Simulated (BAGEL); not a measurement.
# SiClOF2 (SMILES [O][Si](F)(F)Cl): UHF/def2-SVP (density fitting with qzvpp-jkfit)

What is the vertical doublet–quartet gap of SiClOF2 at UHF/def2-SVP (density fitting with qzvpp-jkfit)? 

The calculation is run with BAGEL 1.2.2.

1 further run of the same task is left out (set aside as unsound or not needed).

## 1. The molecule

SiClOF2 has 5 atoms, charge 0, and is taken as a doublet. As SMILES, `[O][Si](F)(F)Cl`. The shape is that of a PBE0-D4/def2-TZVP optimisation.

Bond lengths: O1–Si2 1.641 Å, Si2–F3 1.569 Å, Si2–F4 1.569 Å, Si2–Cl5 2.005 Å. Angles: O1–Si2–F3 112.3°, O1–Si2–F4 112.3°, O1–Si2–Cl5 102.8°, F3–Si2–F4 106.3°, F3–Si2–Cl5 111.7°, F4–Si2–Cl5 111.7°.

## 2. The energy at UHF/def2-SVP (density fitting with qzvpp-jkfit)

Contents of job.json:

```json
{ "bagel": [

{
  "title": "molecule",
  "basis": "svp",
  "df_basis": "qzvpp-jkfit",
  "angstrom": "true",
  "geometry": [
    { "atom": "O", "xyz": [      -0.173100,       0.048700,       1.622400 ] },
    { "atom": "Si", "xyz": [       0.071000,      -0.092200,       0.005600 ] },
    { "atom": "F", "xyz": [      -0.374600,      -1.493300,      -0.542700 ] },
    { "atom": "F", "xyz": [       1.581700,       0.074400,      -0.383900 ] },
    { "atom": "Cl", "xyz": [      -1.055100,       1.388700,      -0.742800 ] }
  ]
},

{
  "title": "uhf",
  "nopen": 1
},

{
  "title": "print",
  "file": "orbitals.molden",
  "orbitals": "true"
}

]}
```

Started as:

```bash
$ BAGEL_NUM_THREADS=1 BAGEL job.json > job.out
```

The log of the run:

```text
* using 1 threads per process

  ===============================================================
  ===============================================================

  *** Geometry ***

  { "atom" : "O", "xyz" : [     -0.327112,      0.092030,      3.065892 ] },
  { "atom" : "Si", "xyz" : [      0.134171,     -0.174233,      0.010582 ] },
  { "atom" : "F", "xyz" : [     -0.707891,     -2.821928,     -1.025554 ] },
  { "atom" : "F", "xyz" : [      2.988980,      0.140596,     -0.725466 ] },
  { "atom" : "Cl", "xyz" : [     -1.993850,      2.624263,     -1.403689 ] },

  Number of auxiliary basis functions:      487

  Since a DF basis is specified, we compute 2- and 3-index integrals:
    o Being stored without compression. Storage requirement is 0.024 GB

  Number of basis functions:       78
  Number of electrons      :       57

    * METHOD: MOLECULE                             0.18

  *** Open-shell HF ***

  === Nuclear Repulsion ===
   309.2970366446

      * DIIS with orbital gradients will be used.

  === UHF iteration (svp) ===
      0      -1021.32436244          0.05546977           0.14
      1      -1021.46320133          0.05109229           0.14
      2      -1021.58816752          0.03921049           0.14
      3      -1021.84749360          0.00613528           0.14
      4      -1021.86712012          0.00314841           0.14
      5      -1021.87533430          0.00123884           0.14
      6      -1021.87684155          0.00064319           0.14
      7      -1021.87725057          0.00048716           0.14
      8      -1021.87752289          0.00039779           0.14
      9      -1021.87790024          0.00024141           0.14
     10      -1021.87806059          0.00011744           0.14
     11      -1021.87809875          0.00004485           0.14
     12      -1021.87810355          0.00001483           0.14
     13      -1021.87810401          0.00000580           0.14
     14      -1021.87810407          0.00000248           0.14
     15      -1021.87810408          0.00000102           0.14
     16      -1021.87810408          0.00000075           0.14
     17      -1021.87810408          0.00000062           0.14
     18      -1021.87810408          0.00000049           0.14
     19      -1021.87810408          0.00000032           0.14
     20      -1021.87810409          0.00000019           0.14
     21      -1021.87810409          0.00000008           0.14
     22      -1021.87810409          0.00000003           0.14
     23      -1021.87810409          0.00000002           0.14
     24      -1021.87810409          0.00000002           0.14
     25      -1021.87810409          0.00000002           0.14
     26      -1021.87810409          0.00000002           0.14
     27      -1021.87810409          0.00000002           0.14
     28      -1021.87810409          0.00000002           0.14
     29      -1021.87810409          0.00000002           0.14
     30      -1021.87810409          0.00000001           0.14
     31      -1021.87810409          0.00000001           0.14
    * SCF iteration converged.

    * S^2 (UHF) is 0.7550

    * Permanent dipole moment:
           (    0.056366,    -0.080388,     0.093546) a.u.

    * METHOD: UHF                                  4.63

    * METHOD: PRINT                                0.01

  ===============================================================
```

Wall time 5.1 s (1 thread of Arm Neoverse V2, shared host); peak memory 0.11 GiB.

## 3. The quartet

Contents of input.json:

```json
{ "bagel": [

{
  "title": "molecule",
  "basis": "svp",
  "df_basis": "qzvpp-jkfit",
  "angstrom": true,
  "geometry": [
    { "atom": "O", "xyz": [   -0.173100,    0.048700,    1.622400 ] },
    { "atom": "Si", "xyz": [    0.071000,   -0.092200,    0.005600 ] },
    { "atom": "F", "xyz": [   -0.374600,   -1.493300,   -0.542700 ] },
    { "atom": "F", "xyz": [    1.581700,    0.074400,   -0.383900 ] },
    { "atom": "Cl", "xyz": [   -1.055100,    1.388700,   -0.742800 ] }
  ]
},
{
  "title": "uhf",
  "nopen": 3
},
{
  "title": "print",
  "file": "orbitals.molden",
  "orbitals": true
}

]}
```

Started as:

```bash
$ BAGEL_NUM_THREADS=1 BAGEL input.json > input.out
```

The log of the run:

```text
* using 1 threads per process

  ===============================================================
  ===============================================================

  *** Geometry ***

  { "atom" : "O", "xyz" : [     -0.327112,      0.092030,      3.065892 ] },
  { "atom" : "Si", "xyz" : [      0.134171,     -0.174233,      0.010582 ] },
  { "atom" : "F", "xyz" : [     -0.707891,     -2.821928,     -1.025554 ] },
  { "atom" : "F", "xyz" : [      2.988980,      0.140596,     -0.725466 ] },
  { "atom" : "Cl", "xyz" : [     -1.993850,      2.624263,     -1.403689 ] },

  Number of auxiliary basis functions:      487

  Since a DF basis is specified, we compute 2- and 3-index integrals:
    o Being stored without compression. Storage requirement is 0.024 GB

  Number of basis functions:       78
  Number of electrons      :       57

    * METHOD: MOLECULE                             0.18

  *** Open-shell HF ***

  === Nuclear Repulsion ===
   309.2970366446

      * DIIS with orbital gradients will be used.

  === UHF iteration (svp) ===
      0      -1020.67454791          0.05990165           0.14
      1      -1020.30992954          0.07622230           0.14
      2      -1019.25423812          0.09397869           0.14
      3      -1021.32886769          0.02648757           0.14
      4      -1021.47303481          0.01100365           0.14
      5      -1021.50935826          0.00370359           0.14
      6      -1021.52117782          0.00134390           0.14
      7      -1021.52527275          0.00104074           0.14
      8      -1021.52998146          0.00073992           0.14
      9      -1021.53194741          0.00044448           0.14
     10      -1021.53257995          0.00035016           0.14
     11      -1021.53279880          0.00024842           0.14
     12      -1021.53296471          0.00019398           0.14
     13      -1021.53307888          0.00011025           0.14
     14      -1021.53310592          0.00007912           0.14
     15      -1021.53311889          0.00005334           0.14
     16      -1021.53312505          0.00003628           0.14
     17      -1021.53312925          0.00001801           0.14
     18      -1021.53313007          0.00000967           0.14
     19      -1021.53313023          0.00000545           0.14
     20      -1021.53313030          0.00000243           0.14
     21      -1021.53313031          0.00000152           0.14
     22      -1021.53313032          0.00000102           0.14
     23      -1021.53313032          0.00000054           0.14
     24      -1021.53313032          0.00000042           0.14
     25      -1021.53313032          0.00000032           0.14
     26      -1021.53313032          0.00000022           0.14
     27      -1021.53313032          0.00000012           0.14
     28      -1021.53313032          0.00000006           0.14
     29      -1021.53313032          0.00000003           0.14
     30      -1021.53313032          0.00000002           0.14
     31      -1021.53313032          0.00000001           0.14
    * SCF iteration converged.

    * S^2 (UHF) is 3.7623

    * Permanent dipole moment:
           (    0.569381,    -0.604894,    -1.050353) a.u.

    * METHOD: UHF                                  4.60

    * METHOD: PRINT                                0.01

  ===============================================================
```

Run time: 5.1 s. Hardware: 1 thread of Arm Neoverse V2, shared host; peak memory 0.11 GiB.

## 4. Summary of results

Level: UHF/def2-SVP (density fitting with qzvpp-jkfit).

| quantity | value |
| --- | --- |
| doublet: total energy | -1021.87810 Eh |
| doublet: dipole moment | 0.34 D |
| doublet: ⟨S²⟩ | 0.755 |
| quartet: total energy | -1021.53313 Eh |
| quartet: dipole moment | 3.40 D |
| quartet: ⟨S²⟩ | 3.762 |
| vertical energy of the quartet above the doublet | 9.387 eV |

In words: At this shape the quartet lies 9.39 eV (216 kcal/mol) above the doublet.
